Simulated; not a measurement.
# Li15Fe16P16O64 defect cell: relaxing the atoms

Aim: for Li15Fe16P16O64 defect cell, one run (relaxing the atoms).

Method: DFT PBE+U, scalar-relativistic, plane waves, PAW.

## Step 1: The starting structure

It takes space group P1 (No. 1, triclinic). The conventional cell has a = 9.508 Å, b = 10.478 Å, c = 12.158 Å, α = 90.00°, β = 90.00°, γ = 90.00°. Li (site symmetry 1) is surrounded by 6 O at 2.10 to 2.22 Å and 2 P at 2.69 Å. Li (site symmetry 1) has 6 O at 2.10 to 2.26 Å and 2 P at 2.69 Å as nearest neighbours. Only part of the 111 independent sites is listed.

As a file:

```
Li Fe P O
1.0
    10.47784    0.00000    0.00000
     0.00000   12.15765    0.00000
     0.00000    0.00000    9.50843
Li Fe P O
15 16 16 64
Direct
  0.00000 0.00000 0.50000
  0.00000 0.50000 0.00000
  0.00000 0.50000 0.50000
  0.50000 0.00000 0.25000
  0.50000 0.00000 0.75000
  0.50000 0.50000 0.25000
  0.50000 0.50000 0.75000
  0.50000 0.25000 0.25000
  0.50000 0.25000 0.75000
  0.50000 0.75000 0.25000
  0.50000 0.75000 0.75000
  0.00000 0.25000 0.00000
  0.00000 0.25000 0.50000
  0.00000 0.75000 0.00000
  0.00000 0.75000 0.50000
  0.28249 0.12500 0.48732
  0.28249 0.12500 0.98732
  0.28249 0.62500 0.48732
  0.28249 0.62500 0.98732
  0.21751 0.37500 0.23732
  0.21751 0.37500 0.73732
  0.21751 0.87500 0.23732
  0.21751 0.87500 0.73732
  0.78249 0.12500 0.26268
  0.78249 0.12500 0.76268
  0.78249 0.62500 0.26268
  0.78249 0.62500 0.76268
  0.71751 0.37500 0.01268
  0.71751 0.37500 0.51268
  0.71751 0.87500 0.01268
  0.71751 0.87500 0.51268
  0.09447 0.12500 0.20858
  0.09447 0.12500 0.70858
  0.09447 0.62500 0.20858
  0.09447 0.62500 0.70858
  0.40553 0.37500 0.45858
  0.40553 0.37500 0.95858
  0.40553 0.87500 0.45858
  0.40553 0.87500 0.95858
  0.59447 0.12500 0.04142
  0.59447 0.12500 0.54142
  0.59447 0.62500 0.04142
  0.59447 0.62500 0.54142
  0.90553 0.37500 0.29142
  0.90553 0.37500 0.79142
  0.90553 0.87500 0.29142
  0.90553 0.87500 0.79142
  0.09594 0.12500 0.37026
  0.10590 0.12500 0.87651
  0.09594 0.62500 0.37026
  0.09594 0.62500 0.87026
  0.40406 0.37500 0.12026
  0.40406 0.37500 0.62026
  0.40406 0.87500 0.12026
  0.40406 0.87500 0.62026
  0.59594 0.12500 0.37974
  0.59594 0.12500 0.87974
  0.59594 0.62500 0.37974
  0.59594 0.62500 0.87974
  0.90406 0.37500 0.12974
  0.90406 0.37500 0.62974
  0.90406 0.87500 0.12974
  0.90406 0.87500 0.62974
  0.44776 0.12500 0.09840
  0.45754 0.12500 0.60498
  0.45754 0.62500 0.10497
  0.45754 0.62500 0.60498
  0.04246 0.37500 0.35497
  0.04246 0.37500 0.85498
  0.04246 0.87500 0.35497
  0.04246 0.87500 0.85498
  0.95754 0.12500 0.14502
  0.95754 0.12500 0.64502
  0.95754 0.62500 0.14502
  0.95754 0.62500 0.64502
  0.54246 0.37500 0.39503
  0.54246 0.37500 0.89502
  0.54246 0.87500 0.39503
  0.54246 0.87500 0.89502
  0.17153 0.02860 0.13395
  0.16536 0.02325 0.64210
  0.16536 0.52325 0.14210
  0.16536 0.52325 0.64210
  0.33464 0.47675 0.39210
  0.33464 0.47675 0.89210
  0.33464 0.97675 0.39210
  0.33164 0.98526 0.89757
  0.66536 0.22675 0.10790
  0.66536 0.22675 0.60790
  0.66536 0.72675 0.10790
  0.66536 0.72675 0.60790
  0.83464 0.27325 0.35790
  0.83464 0.27325 0.85790
  0.83464 0.77325 0.35790
  0.83464 0.77325 0.85790
  0.83464 0.47675 0.35790
  0.83464 0.47675 0.85790
  0.83464 0.97675 0.35790
  0.83464 0.97675 0.85790
  0.66536 0.02325 0.10790
  0.66536 0.02325 0.60790
  0.66536 0.52325 0.10790
  0.66536 0.52325 0.60790
  0.33464 0.27325 0.39210
  0.33164 0.26474 0.89757
  0.33464 0.77325 0.39210
  0.33464 0.77325 0.89210
  0.17153 0.22140 0.13395
  0.16536 0.22675 0.64210
  0.16536 0.72675 0.14210
  0.16536 0.72675 0.64210
```

## Step 2: Relaxing the atoms: Li15Fe16P16O64 defect cell

File input.yaml:

```yaml
crystal:
  lattice:
    - [10.477839, 0.0, 0.0]
    - [0.0, 12.157648, 0.0]
    - [0.0, 0.0, 9.508432]
  atoms:
    - { symbol: Li, position: [0.0, 0.0, 0.5] }
    - { symbol: Li, position: [0.0, 0.5, 0.0] }
    - { symbol: Li, position: [0.0, 0.5, 0.5] }
    - { symbol: Li, position: [0.5, 0.0, 0.25] }
    - { symbol: Li, position: [0.5, 0.0, 0.75] }
    - { symbol: Li, position: [0.5, 0.5, 0.25] }
    - { symbol: Li, position: [0.5, 0.5, 0.75] }
    - { symbol: Li, position: [0.5, 0.25, 0.25] }
    - { symbol: Li, position: [0.5, 0.25, 0.75] }
    - { symbol: Li, position: [0.5, 0.75, 0.25] }
    - { symbol: Li, position: [0.5, 0.75, 0.75] }
    - { symbol: Li, position: [0.0, 0.25, 0.0] }
    - { symbol: Li, position: [0.0, 0.25, 0.5] }
    - { symbol: Li, position: [0.0, 0.75, 0.0] }
    - { symbol: Li, position: [0.0, 0.75, 0.5] }
    - { symbol: Fe, position: [0.282487, 0.125, 0.4873175], spin: 4.0 }
    - { symbol: Fe, position: [0.282487, 0.125, 0.9873175], spin: 5.0 }
    - { symbol: Fe, position: [0.282487, 0.625, 0.4873175], spin: 4.0 }
    - { symbol: Fe, position: [0.282487, 0.625, 0.9873175], spin: 4.0 }
    - { symbol: Fe, position: [0.217513, 0.375, 0.2373175], spin: -4.0 }
    - { symbol: Fe, position: [0.217513, 0.375, 0.7373175], spin: -4.0 }
    - { symbol: Fe, position: [0.217513, 0.875, 0.2373175], spin: -4.0 }
    - { symbol: Fe, position: [0.217513, 0.875, 0.7373175], spin: -4.0 }
    - { symbol: Fe, position: [0.782487, 0.125, 0.2626825], spin: 4.0 }
    - { symbol: Fe, position: [0.782487, 0.125, 0.7626825], spin: 4.0 }
    - { symbol: Fe, position: [0.782487, 0.625, 0.2626825], spin: 4.0 }
    - { symbol: Fe, position: [0.782487, 0.625, 0.7626825], spin: 4.0 }
    - { symbol: Fe, position: [0.717513, 0.375, 0.0126825], spin: -4.0 }
    - { symbol: Fe, position: [0.717513, 0.375, 0.5126825], spin: -4.0 }
    - { symbol: Fe, position: [0.717513, 0.875, 0.0126825], spin: -4.0 }
    - { symbol: Fe, position: [0.717513, 0.875, 0.5126825], spin: -4.0 }
    - { symbol: P, position: [0.094474, 0.125, 0.2085845] }
    - { symbol: P, position: [0.094474, 0.125, 0.7085845] }
    - { symbol: P, position: [0.094474, 0.625, 0.2085845] }
    - { symbol: P, position: [0.094474, 0.625, 0.7085845] }
    - { symbol: P, position: [0.405526, 0.375, 0.4585845] }
    - { symbol: P, position: [0.405526, 0.375, 0.9585845] }
    - { symbol: P, position: [0.405526, 0.875, 0.4585845] }
    - { symbol: P, position: [0.405526, 0.875, 0.9585845] }
    - { symbol: P, position: [0.594474, 0.125, 0.0414155] }
    - { symbol: P, position: [0.594474, 0.125, 0.5414155] }
    - { symbol: P, position: [0.594474, 0.625, 0.0414155] }
    - { symbol: P, position: [0.594474, 0.625, 0.5414155] }
    - { symbol: P, position: [0.905526, 0.375, 0.2914155] }
    - { symbol: P, position: [0.905526, 0.375, 0.7914155] }
    - { symbol: P, position: [0.905526, 0.875, 0.2914155] }
    - { symbol: P, position: [0.905526, 0.875, 0.7914155] }
    - { symbol: O, position: [0.095943, 0.125, 0.370264] }
    - { symbol: O, position: [0.1058953229, 0.125, 0.87650893] }
    - { symbol: O, position: [0.095943, 0.625, 0.370264] }
    - { symbol: O, position: [0.095943, 0.625, 0.870264] }
    - { symbol: O, position: [0.404057, 0.375, 0.120264] }
    - { symbol: O, position: [0.404057, 0.375, 0.620264] }
    - { symbol: O, position: [0.404057, 0.875, 0.120264] }
    - { symbol: O, position: [0.404057, 0.875, 0.620264] }
    - { symbol: O, position: [0.595943, 0.125, 0.379736] }
    - { symbol: O, position: [0.595943, 0.125, 0.879736] }
    - { symbol: O, position: [0.595943, 0.625, 0.379736] }
    - { symbol: O, position: [0.595943, 0.625, 0.879736] }
    - { symbol: O, position: [0.904057, 0.375, 0.129736] }
    - { symbol: O, position: [0.904057, 0.375, 0.629736] }
    - { symbol: O, position: [0.904057, 0.875, 0.129736] }
    - { symbol: O, position: [0.904057, 0.875, 0.629736] }
    - { symbol: O, position: [0.4477624917, 0.125, 0.0984032921] }
    - { symbol: O, position: [0.45754, 0.125, 0.604975] }
    - { symbol: O, position: [0.45754, 0.625, 0.104975] }
    - { symbol: O, position: [0.45754, 0.625, 0.604975] }
    - { symbol: O, position: [0.04246, 0.375, 0.354975] }
    - { symbol: O, position: [0.04246, 0.375, 0.854975] }
    - { symbol: O, position: [0.04246, 0.875, 0.354975] }
    - { symbol: O, position: [0.04246, 0.875, 0.854975] }
    - { symbol: O, position: [0.95754, 0.125, 0.145025] }
    - { symbol: O, position: [0.95754, 0.125, 0.645025] }
    - { symbol: O, position: [0.95754, 0.625, 0.145025] }
    - { symbol: O, position: [0.95754, 0.625, 0.645025] }
    - { symbol: O, position: [0.54246, 0.375, 0.395025] }
    - { symbol: O, position: [0.54246, 0.375, 0.895025] }
    - { symbol: O, position: [0.54246, 0.875, 0.395025] }
    - { symbol: O, position: [0.54246, 0.875, 0.895025] }
    - { symbol: O, position: [0.1715260758, 0.028602324, 0.1339546877] }
    - { symbol: O, position: [0.165364, 0.023249, 0.642098] }
    - { symbol: O, position: [0.165364, 0.523249, 0.142098] }
    - { symbol: O, position: [0.165364, 0.523249, 0.642098] }
    - { symbol: O, position: [0.334636, 0.476751, 0.392098] }
    - { symbol: O, position: [0.334636, 0.476751, 0.892098] }
    - { symbol: O, position: [0.334636, 0.976751, 0.392098] }
    - { symbol: O, position: [0.3316413496, 0.9852641821, 0.897565969] }
    - { symbol: O, position: [0.665364, 0.226751, 0.107902] }
    - { symbol: O, position: [0.665364, 0.226751, 0.607902] }
    - { symbol: O, position: [0.665364, 0.726751, 0.107902] }
    - { symbol: O, position: [0.665364, 0.726751, 0.607902] }
    - { symbol: O, position: [0.834636, 0.273249, 0.357902] }
    - { symbol: O, position: [0.834636, 0.273249, 0.857902] }
    - { symbol: O, position: [0.834636, 0.773249, 0.357902] }
    - { symbol: O, position: [0.834636, 0.773249, 0.857902] }
    - { symbol: O, position: [0.834636, 0.476751, 0.357902] }
    - { symbol: O, position: [0.834636, 0.476751, 0.857902] }
    - { symbol: O, position: [0.834636, 0.976751, 0.357902] }
    - { symbol: O, position: [0.834636, 0.976751, 0.857902] }
    - { symbol: O, position: [0.665364, 0.023249, 0.107902] }
    - { symbol: O, position: [0.665364, 0.023249, 0.607902] }
    - { symbol: O, position: [0.665364, 0.523249, 0.107902] }
    - { symbol: O, position: [0.665364, 0.523249, 0.607902] }
    - { symbol: O, position: [0.334636, 0.273249, 0.392098] }
    - { symbol: O, position: [0.3316413496, 0.2647358179, 0.897565969] }
    - { symbol: O, position: [0.334636, 0.773249, 0.392098] }
    - { symbol: O, position: [0.334636, 0.773249, 0.892098] }
    - { symbol: O, position: [0.1715260758, 0.221397676, 0.1339546877] }
    - { symbol: O, position: [0.165364, 0.226751, 0.642098] }
    - { symbol: O, position: [0.165364, 0.726751, 0.142098] }
    - { symbol: O, position: [0.165364, 0.726751, 0.642098] }
magnetization:
  spin_polarized: true
scf:
  occupations: { method: gaussian, width: 0.02 }
output:
  forces: true
  stress: false
  eigenvalues: true
  populations: true
hamiltonian:
  xc: pbe
  hubbard: { sites: [{ species: Fe, l: d, u_eff: 4.3 }] }
kpoints:
  mp_grid: { grid: [1, 1, 1] }
relax:
  f_tol: 0.03
  adjacent_minimum: "off"
  escape_saddle: false
```

Run with:

```
dft run input.yaml --threads 8 --pin off --max-ram 24576MiB --backend cpu --events-out ev --progress --plain --runs-dir out
```

Log:

```text
Warning: RAYON_NUM_THREADS=8 ignored (pool sized by the plan → 8); use --threads N
Li: projections on atomic orbitals take those of the free atom 1s2 2s1, of charge +0.00 (hamiltonian.pseudopotentials.projection_atoms); the dataset's partial waves leave at most 8.9e-11 of an orbital's norm unspanned inside its sphere
Fe: projections on atomic orbitals take those of the free atom [Ne] 3s2 3p6 3d6 4s2, of charge +0.00 (hamiltonian.pseudopotentials.projection_atoms); the dataset's partial waves leave at most 1.1e-6 of an orbital's norm unspanned inside its sphere
P: projections on atomic orbitals take those of the free atom [Ne] 3s2 3p3, of charge +0.00 (hamiltonian.pseudopotentials.projection_atoms); the dataset's partial waves leave at most 1.0e-7 of an orbital's norm unspanned inside its sphere
O: projections on atomic orbitals take those of the free atom [He] 2s2 2p4, of charge +0.00 (hamiltonian.pseudopotentials.projection_atoms); the dataset's partial waves leave at most 1.9e-8 of an orbital's norm unspanned inside its sphere
Engine: dft, x86_64-unknown-linux-gnu
Pseudopotentials: kind: paw
Pseudopotential: Li, paw, valence charge 3, recommended cutoff 420 eV (normal), Li.paw
Pseudopotential: Fe, paw, valence charge 16, recommended cutoff 420 eV (normal), Fe.paw
Pseudopotential: P, paw, valence charge 5, recommended cutoff 420 eV (normal), P.paw
Pseudopotential: O, paw, valence charge 6, recommended cutoff 420 eV (normal), O.paw
Functional definition: PBE
  parameter kappa = 0.804
  parameter beta = 0.06672455060314922
  exchange = pbe_x(kappa = kappa, mu = beta*pi^2/3)
  correlation = pbe_c(beta = beta)
Crystal: 111 atoms, lattice volume = 1211.240 Å³
Basis set: ecut = 420 eV, 23705 PW (Γ), exchange–correlation on 144×180×128 points (8 copies of the dense FFT grid, shifted against one another)
Bands: 526, of which v1, the nominal top of the filled ones, is band 383 counted from 1 (382 counted from 0)
Symmetry: 1 space group operations
Space group: P1 (ITA 1), of the structure as read, at distance tolerance 1.1e-4 Å
Magnetic group: BNS 1.1 (UNI 1), of the structure as read, at distance tolerance 1.1e-4 Å
k-points: 1
Non-local potential: Li, projectors of the file, l = 0: 3, l = 1: 2, l = 2: 1
Non-local potential: Fe, projectors of the file, l = 0: 3, l = 1: 2, l = 2: 3, l = 3: 1
Non-local potential: P, projectors of the file, l = 0: 2, l = 1: 2, l = 2: 2
Non-local potential: O, projectors of the file, l = 0: 2, l = 1: 2, l = 2: 1
PAW form: soft (Blöchl's): semilocal exchange-correlation on the pseudo side does not see the compensation charge
PAW one-centre angular grid: Li, 110 points (default); XC on 64 Gauss nodes
PAW one-centre angular grid: Fe, 590 points (default); XC on 64 Gauss nodes
PAW one-centre angular grid: P, 110 points (default); XC on 64 Gauss nodes
PAW one-centre angular grid: O, 110 points (default); XC on 64 Gauss nodes
Initial density: superposition of atomic densities (chi_scale 0.1, normalization cell, long waves kept (reshape's long-wave potential 0.31 eV rms))
Starting moments: Σ|m| = 65 μB on 16 of 111 sites
Initial wavefunctions: pseudopotential atomic-orbital guess
Functional: x = pbe(κ = 0.804, μ = 0.2195149727645171), c = pbe(β = 0.06672455060314922)
SCF iter   1: F=—  HF=-123308.897876 eV  |F-HF|=—  |Δ(HF+E_count)|=         —  Δρ=2.29e-1 (↑2.29e-1 ↓2.17e-1)  dr2=2.19e3  dr2_m=1.57e2  M=2.406 μB ∫|m|=27.083 μB  β_m=0.30  ethr=3.10e-3  ⟨swp⟩=6.0  Hψ=4415  notcnv=0  defer=133
preconditioner: auto → Kerker (q_TF=auto, 2.527 Å⁻¹)  [metal: Δε(μ)=0.008 eV  Ē_g=14.760 eV  σ=0.020 eV  W_gap=0.22  n_scr=334 (ndim 8)  ℏωp=26.3 eV  f_vac=0.004  D(μ)=99.76/eV (n_scr^D=1168)]
spin=Collinear: Kerker preconditioning applied to the charge; magnetization (m = ρ↑ − ρ↓) channel mixes plain (no charge-response kernel on spin).
[... 290 lines left out ...]
    - { symbol: O, position: [0.3358615653788818, 0.2666897251850825, 0.8979186079134318] }
    - { symbol: O, position: [0.3345507508402446, 0.7730549328788734, 0.3924667894418378] }
    - { symbol: O, position: [0.3301865616295799, 0.7783924131195107, 0.893331671285712] }
    - { symbol: O, position: [0.1717122597464632, 0.22581860257837244, 0.13869336506313582] }
    - { symbol: O, position: [0.1693493315254085, 0.22855127031047587, 0.636443617753111] }
    - { symbol: O, position: [0.16424882960310364, 0.7272802947294059, 0.14173048991320514] }
    - { symbol: O, position: [0.1662503916419802, 0.7251933020142121, 0.6409068814983182] }
--- Löwdin populations: 111 sites ---
  site symbol       q [e]    m [muB]
     0     Li      2.2653    -0.0001
     1     Li      2.2686    -0.0000
     2     Li      2.2670    -0.0000
     3     Li      2.2677     0.0001
     4     Li      2.2668    -0.0001
     5     Li      2.2671     0.0000
     6     Li      2.2670    -0.0000
     7     Li      2.2687     0.0000
     8     Li      2.2674    -0.0001
     9     Li      2.2665     0.0000
    10     Li      2.2664    -0.0000
    11     Li      2.2652     0.0004
    12     Li      2.2663    -0.0001
    13     Li      2.2665     0.0000
    14     Li      2.2677    -0.0000
    15     Fe     14.6489     3.7444
    16     Fe     14.2705     4.1554
    17     Fe     14.6473     3.7463
    18     Fe     14.6394     3.7563
    19     Fe     14.6443    -3.7460
    20     Fe     14.6457    -3.7467
    21     Fe     14.6410    -3.7476
    22     Fe     14.6459    -3.7451
    23     Fe     14.6417     3.7527
    24     Fe     14.6460     3.7466
    25     Fe     14.6421     3.7531
    26     Fe     14.6466     3.7472
    27     Fe     14.6424    -3.7512
    28     Fe     14.6465    -3.7478
    29     Fe     14.6379    -3.7533
    30     Fe     14.6486    -3.7454
    31      P      2.9089     0.0036
    32      P      2.9072     0.0024
    33      P      2.9201     0.0019
    34      P      2.9201     0.0028
    35      P      2.9203    -0.0020
    36      P      2.9196    -0.0027
    37      P      2.9208    -0.0017
    38      P      2.9185    -0.0025
    39      P      2.9176     0.0021
    40      P      2.9214     0.0016
    41      P      2.9232     0.0015
    42      P      2.9209     0.0019
    43      P      2.9210    -0.0024
    44      P      2.9211    -0.0023
    45      P      2.9200    -0.0033
    46      P      2.9077    -0.0022
    47      O      6.8871     0.0358
    48      O      6.8556     0.1123
    49      O      6.8931     0.0260
    50      O      6.8861     0.0274
    51      O      6.8890    -0.0244
    52      O      6.8922    -0.0260
    53      O      6.8901    -0.0229
    54      O      6.8945    -0.0227
    55      O      6.8960     0.0256
    56      O      6.8896     0.0251
    57      O      6.8952     0.0253
    58      O      6.8939     0.0250
    59      O      6.8909    -0.0269
    60      O      6.8926    -0.0268
    61      O      6.8771    -0.0296
    62      O      6.9143    -0.0298
    63      O      6.9006     0.1055
    64      O      6.9230     0.0337
    65      O      6.9209     0.0320
    66      O      6.9215     0.0331
    67      O      6.9213    -0.0320
    68      O      6.9180    -0.0336
    69      O      6.9221    -0.0335
    70      O      6.8950    -0.0405
    71      O      6.8817     0.0414
    72      O      6.9107     0.0408
    73      O      6.9143     0.0333
    74      O      6.9210     0.0339
    75      O      6.9227    -0.0327
    76      O      6.9171    -0.0264
    77      O      6.9240    -0.0308
    78      O      6.9156    -0.0200
    79      O      6.8624     0.0899
    80      O      6.9072    -0.0138
    81      O      6.9146    -0.0181
    82      O      6.9153    -0.0194
    83      O      6.9124     0.0152
    84      O      6.9084     0.0138
    85      O      6.9137     0.0188
    86      O      6.8884     0.1052
    87      O      6.9117    -0.0128
    88      O      6.9150    -0.0199
    89      O      6.9147    -0.0153
    90      O      6.9133    -0.0168
    91      O      6.9126     0.0163
    92      O      6.9180     0.0145
    93      O      6.9209     0.0154
    94      O      6.9211     0.0232
    95      O      6.9146     0.0150
    96      O      6.9136     0.0127
    97      O      6.9149     0.0180
    98      O      6.8958     0.0195
    99      O      6.9092    -0.0042
   100      O      6.9126    -0.0175
   101      O      6.9152    -0.0180
   102      O      6.9152    -0.0176
   103      O      6.9141     0.0160
   104      O      6.8932     0.0900
   105      O      6.9129     0.0177
   106      O      6.9078     0.0161
   107      O      6.8939     0.0728
   108      O      6.9149    -0.0142
   109      O      6.9135    -0.0171
   110      O      6.9118    -0.0161
  spilling = 0.010984 (of n_electrons = 765.000000)
```

Wall time 5.3 min (8 threads of Intel Xeon at 2.70GHz, shared host); peak memory 3.5 GiB.

The steps of the relaxation:

```
step  E - E(step 1) (eV/cell)  largest force component (eV/Å)
   1                   0.0000                          2.3860
   2                  -0.6623                          1.3283
   3                  -0.9232                          0.2823
   4                  -0.9439                          0.1537
   5                  -0.9548                          0.0581
   6                  -0.9567                          0.0316
   7                  -0.9573                          0.0181
```

Step 1 is the start.

## Step 3: Results

```
step  energy (eV)  gap on the mesh (eV)  moment (μB/cell)  largest site moment (μB)     time
   2  -123208.099                  1.40              1.00                      3.97  5.3 min
```

Other magnetic orders or occupations could lie lower; they were not searched in full.
